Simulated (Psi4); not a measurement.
# BCl2F (SMILES FB(Cl)Cl): HF/6-311++G(3df,3pd) (density fitting, sweep point 9)

Aim: the energy change on altering one bond length of BCl2F at HF/6-311++G(3df,3pd) (density fitting, sweep point 9), from 2 runs. The job is set up through a Python script.

The calculation is run with Psi4 1.11.

**1. Starting point**

BCl2F has 4 atoms, charge 0, and is taken as a singlet. SMILES: `FB(Cl)Cl`. The coordinates come from a GFN2-xTB relaxation.

Bond lengths: B1–Cl2 1.712 Å, B1–Cl3 1.712 Å, B1–F4 1.323 Å. Angles: Cl2–B1–Cl3 123.6°, Cl2–B1–F4 118.2°, Cl3–B1–F4 118.2°.

**2. The energy at HF/6-311++G(3df,3pd) (density fitting, sweep point 9)**

File job.py:

```python
import psi4

psi4.set_memory(1600000000)
psi4.set_num_threads(1)
psi4.set_output_file('output.dat', False)

geom = psi4.geometry("""
B     -0.07158283    -0.11944959    -0.00090707
Cl     3.15880950    -0.27710944     0.02598373
Cl    -1.72764431     2.65909032    -0.03210645
F     -1.35958236    -2.26253129     0.00702978
units bohr
symmetry c1
""")

options = {'basis': '6-311++G(3df,3pd)', 'reference': 'rhf', 'puream': True, 'scf_type': 'df'}
psi4.set_options(options)

E, wfn = psi4.energy('scf', return_wfn=True)
print('E =', round(E, 9))
for k, v in sorted(psi4.core.scalar_variables().items()):
    print(f'{k:45s} {v:18.10f}')
```

Launch:

```
python job.py
```

output.dat, cut to the lines that bear on the results:

```text
[...]
  Running in c1 symmetry.
[...]
  Nuclear repulsion =  183.247378516844009
[...]
  Multiplicity = 1
[...]
  Nalpha       = 24
  Nbeta        = 24
[...]
    Number of basis functions: 172
[...]
   @DF-RHF iter   1: -1043.29425210002887   -4.17236e-01   2.07469e-03 DIIS/ADIIS
[...]
   @DF-RHF iter   8: -1043.34110763680064   -4.35400e-08   3.22218e-07 DIIS
[...]
    Orbital Energies [Eh]
    ---------------------
    Doubly Occupied:
       1A   -104.859749     2A   -104.859715     3A    -26.334290
       4A    -10.588782     5A    -10.588741     6A     -8.056401
       7A     -8.056362     8A     -8.054905     9A     -8.054866
      10A     -8.054635    11A     -8.054596    12A     -7.769906
      13A     -1.649459    14A     -1.167436    15A     -1.129248
      16A     -0.811482    17A     -0.730488    18A     -0.711030
      19A     -0.668502    20A     -0.570504    21A     -0.529977
      22A     -0.515110    23A     -0.488694    24A     -0.475104
[...]
  @DF-RHF Final Energy: -1043.34110763680064
   => Energetics <=
    Nuclear Repulsion Energy =            183.2473785168440088
    One-Electron Energy =               -1807.6169368043508712
    Two-Electron Energy =                 581.0284506507061906
    Total Energy =                      -1043.3411076368006434
[...]
 Multipole Moments:
 ------------------------------------------------------------------------------------
     Multipole            Electronic (a.u.)      Nuclear  (a.u.)        Total (a.u.)
 ------------------------------------------------------------------------------------
 L = 1.  Multiply by 2.5417464519 to convert [e a0] to [Debye]
 Dipole X            :         -0.3751415            0.4839588            0.1088173
 Dipole Y            :         -0.6254759            0.8055345            0.1800587
 Dipole Z            :          0.0004192           -0.0018725           -0.0014533
 Magnitude           :                                                    0.2103912
[...]
```

The script printed:

```text
E = -1043.341107637
CURRENT ENERGY                                  -1043.3411076368
CURRENT REFERENCE ENERGY                        -1043.3411076368
DD SOLVATION ENERGY                                 0.0000000000
HF KINETIC ENERGY                                1043.4026440126
HF POTENTIAL ENERGY                             -2086.7437516494
HF TOTAL ENERGY                                 -1043.3411076368
HF VIRIAL RATIO                                     1.9999410234
NUCLEAR REPULSION ENERGY                          183.2473785168
ONE-ELECTRON ENERGY                             -1807.6169368044
PCM POLARIZATION ENERGY                             0.0000000000
PE ENERGY                                           0.0000000000
SCF ITERATION ENERGY                            -1043.3411076368
SCF ITERATIONS                                      8.0000000000
SCF TOTAL ENERGY                                -1043.3411076368
TWO-ELECTRON ENERGY                               581.0284506507
```

Run time: 2.9 s. Hardware: 1 thread of Intel Xeon Platinum 8488C (Sapphire Rapids), shared host; peak memory 0.32 GiB.

**3. The distorted shape**

File run.py:

```python
import psi4

psi4.set_memory(1600000000)
psi4.set_num_threads(1)
psi4.core.set_output_file('bcl2f.out', False)

m = psi4.geometry("""
0 1
B      0.25960491    -0.67511600     0.00533281
Cl     3.48999723    -0.83277585     0.03222361
Cl    -1.72764431     2.65909032    -0.03210645
F     -1.02839463    -2.81819770     0.01326966
units au
symmetry c1
""")

psi4.set_options({
    'basis': '6-311++G(3df,3pd)',
    'puream': True,
    'scf_type': 'df',
})

energy_value, wavefunction = psi4.energy("scf", return_wfn=True)
print(f'total energy {energy_value:.8f} hartree = {energy_value * 27.211386:.5f} eV')
for k, v in sorted(psi4.core.scalar_variables().items()):
    print(f'{k:45s} {v:18.10f}')
```

Launch:

```
python run.py
```

bcl2f.out, cut to the lines that bear on the results:

```text
[...]
  Running in c1 symmetry.
[...]
  Nuclear repulsion =  170.913004375378364
[...]
  Multiplicity = 1
[...]
  Nalpha       = 24
  Nbeta        = 24
[...]
    Number of basis functions: 172
[...]
   @DF-RHF iter   1: -1043.24987172580973   -6.97806e-01   2.22965e-03 DIIS/ADIIS
[...]
   @DF-RHF iter   8: -1043.31194114221671   -1.32892e-07   5.56307e-07 DIIS
[...]
    Orbital Energies [Eh]
    ---------------------
    Doubly Occupied:
       1A   -104.883306     2A   -104.845670     3A    -26.361301
       4A    -10.611518     5A    -10.568750     6A     -8.079108
       7A     -8.077562     8A     -8.077273     9A     -8.036029
      10A     -8.034821    11A     -8.034685    12A     -7.816760
      13A     -1.671783    14A     -1.169233    15A     -1.079165
      16A     -0.832265    17A     -0.745716    18A     -0.730143
      19A     -0.660518    20A     -0.544430    21A     -0.530460
      22A     -0.504023    23A     -0.469279    24A     -0.464737
[...]
  @DF-RHF Final Energy: -1043.31194114221671
   => Energetics <=
    Nuclear Repulsion Energy =            170.9130043753783639
    One-Electron Energy =               -1782.7925555367094148
    Two-Electron Energy =                 568.5676100191145679
    Total Energy =                      -1043.3119411422167104
[...]
 Multipole Moments:
 ------------------------------------------------------------------------------------
     Multipole            Electronic (a.u.)      Nuclear  (a.u.)        Total (a.u.)
 ------------------------------------------------------------------------------------
 L = 1.  Multiply by 2.5417464519 to convert [e a0] to [Debye]
 Dipole X            :          0.0869089            0.4158059            0.5027148
 Dipole Y            :         -1.2479092            0.9198814           -0.3280277
 Dipole Z            :          0.0082093           -0.0031566            0.0050527
 Magnitude           :                                                    0.6002915
[...]
```

The script printed:

```text
total energy -1043.31194114 hartree = -28389.96395 eV
CURRENT ENERGY                                  -1043.3119411422
CURRENT REFERENCE ENERGY                        -1043.3119411422
DD SOLVATION ENERGY                                 0.0000000000
HF KINETIC ENERGY                                1042.9006066823
HF POTENTIAL ENERGY                             -2086.2125478246
HF TOTAL ENERGY                                 -1043.3119411422
HF VIRIAL RATIO                                     2.0003944139
NUCLEAR REPULSION ENERGY                          170.9130043754
ONE-ELECTRON ENERGY                             -1782.7925555367
PCM POLARIZATION ENERGY                             0.0000000000
PE ENERGY                                           0.0000000000
SCF ITERATION ENERGY                            -1043.3119411422
SCF ITERATIONS                                      8.0000000000
SCF TOTAL ENERGY                                -1043.3119411422
TWO-ELECTRON ENERGY                               568.5676100191
```

Wall time 3.3 s (1 thread of Intel Xeon Platinum 8488C (Sapphire Rapids), shared host); peak memory 0.32 GiB.

**4. Outcome**

At HF/6-311++G(3df,3pd) (density fitting, sweep point 9):

| quantity | value |
| --- | --- |
| first shape: total energy | -1043.34111 Eh |
| first shape: dipole moment | 0.53 D |
| first shape: HOMO energy | -12.93 eV |
| first shape: LUMO energy | 1.24 eV |
| first shape: HOMO–LUMO gap | 14.17 eV |
| distorted shape: total energy | -1043.31194 Eh |
| distorted shape: dipole moment | 1.53 D |
| distorted shape: HOMO energy | -12.65 eV |
| distorted shape: LUMO energy | 1.15 eV |
| distorted shape: HOMO–LUMO gap | 13.79 eV |
| energy change with the B1–Cl3 bond stretched from 1.712 to 2.054 Å | 0.794 eV |

What this shows: With the B1–Cl3 bond stretched from 1.712 to 2.054 Å the energy rises by 0.79 eV (76.6 kJ/mol). The first shape isn't relaxed at this level, so the change isn't measured from a minimum.
